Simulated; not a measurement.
# C2H7BSi: ladder of methods at one geometry, by script

How do the methods compare on C2H7BSi, in result and in cost? Wanted for C2H7BSi: a ladder of methods at one geometry. SMILES: B1C[SiH2]C1.

All numbers are computed with the Python package of the program. The levels of theory stand in the script.

## Step 1: The structure

Bond lengths: B1–C2 1.581 Å, C2–Si3 1.834 Å, B1–C4 1.558 Å, Si3–C4 1.793 Å, B1–H5 1.234 Å, C2–H6 1.117 Å, C2–H7 1.141 Å, Si3–H8 1.522 Å, Si3–H9 1.477 Å, C4–H10 1.059 Å, C4–H11 1.193 Å. Angles (14 of 21 angles, heavy atoms first): B1–C2–Si3 96.0°, C2–B1–C4 90.1°, C2–Si3–C4 75.5°, B1–C4–Si3 98.5°, B1–C2–H6 113.1°, B1–C2–H7 110.4°, Si3–C2–H6 112.4°, Si3–C2–H7 112.6°, C2–B1–H5 135.4°, C4–B1–H5 134.4°, C2–Si3–H8 110.1°, C2–Si3–H9 112.3°, C4–Si3–H8 110.7°, C4–Si3–H9 118.4°.

c2h7bsi.xyz, read by the script:

```xyz
11

B    -0.09680    1.01140   -0.81480
C     0.44520    0.80850    0.65600
Si    0.08700   -0.98810    0.74460
C    -0.42960   -0.50770   -0.90390
H    -0.26350    1.97770   -1.56360
H    -0.12460    1.39350    1.41860
H     1.56220    1.03590    0.70220
H     1.38430   -1.78210    0.69310
H    -0.95450   -1.30460    1.74360
H     0.06390   -1.02220   -1.68720
H    -1.60820   -0.67920   -0.96810
```

## Step 2: Script

File c2h7bsi.py:

```python
"""C2H7BSi at several levels of theory."""

from dataclasses import dataclass

import dft as az


@dataclass(frozen=True)
class Options:
    basis: str = "def2-SVP"


opts = Options()


def main() -> None:
    mol = az.Crystal.molecule_from_extxyz("c2h7bsi.xyz")

    setup = mol.calculation().basis(gaussian=opts.basis)

    methods = ["mp2", "ccsd", "ccsd_t"]
    reports = [setup.correlation(m).run().report for m in methods]
    print(f"Hartree-Fock reference {reports[0]['reference_energy_ev'] / 27.211386246:.6f} Ha")
    best = reports[-1]["free_energy_ev"] - reports[-1]["reference_energy_ev"]
    for method, each in zip(methods, reports):
        gained = each["free_energy_ev"] - each["reference_energy_ev"]
        print(f"{method:8s} total {each['free_energy_ev'] / 27.211386246:.6f} Ha  correlation {gained:9.4f} eV  ({100 * gained / best:.1f} % of the last)")


if __name__ == "__main__":
    main()
```

## Step 3: The run

The run is started by

```console
> python c2h7bsi.py
```

Log:

```text
Hartree-Fock reference -393.181997 Ha
mp2      total -393.645015 Ha  correlation  -12.5993 eV  (86.8 % of the last)
ccsd     total -393.699266 Ha  correlation  -14.0756 eV  (96.9 % of the last)
ccsd_t   total -393.715720 Ha  correlation  -14.5233 eV  (100.0 % of the last)
```

Wall time 13 s (1 thread of Arm Neoverse V1, shared host); peak memory 0.42 GiB.

## Step 4: Run by run

The 3 runs, in the order started:

```tsv
run	method	energy (eV)	iterations in all	CPU time (s)
1	mp2	-10711.6265	12	1.1
2	ccsd	-10713.1028	18	4.4
3	ccsd_t	-10713.5505	18	7
```

Correlation energies (total less mean field):

```tsv
method	correlation (eV)	share of the last	miss against the last (eV)	CPU time (s)
mp2	-12.599	86.8 %	+1.924	1.1
ccsd	-14.076	96.9 %	+0.448	4.4
ccsd_t	-14.523	100.0 %	+0.000	7
```

## Step 5: Outcome

| quantity | value |
| --- | --- |
| runs compared | 3 |
| correlation energy, last run | -14.523 eV |

mp2 catches 87 % of the correlation energy of ccsd_t. The dearest, run 3 (ccsd_t), took some 6.3 times as long as run 1 (mp2). What to keep in mind:
- The geometry is a force-field or estimated start, not a minimum of this method, and the basis set is short of its limit. A lower total doesn't mark the better method: functionals have no common bound, and MP2 and coupled cluster aren't variational.
- Inner cores stay frozen, so this is valence correlation.
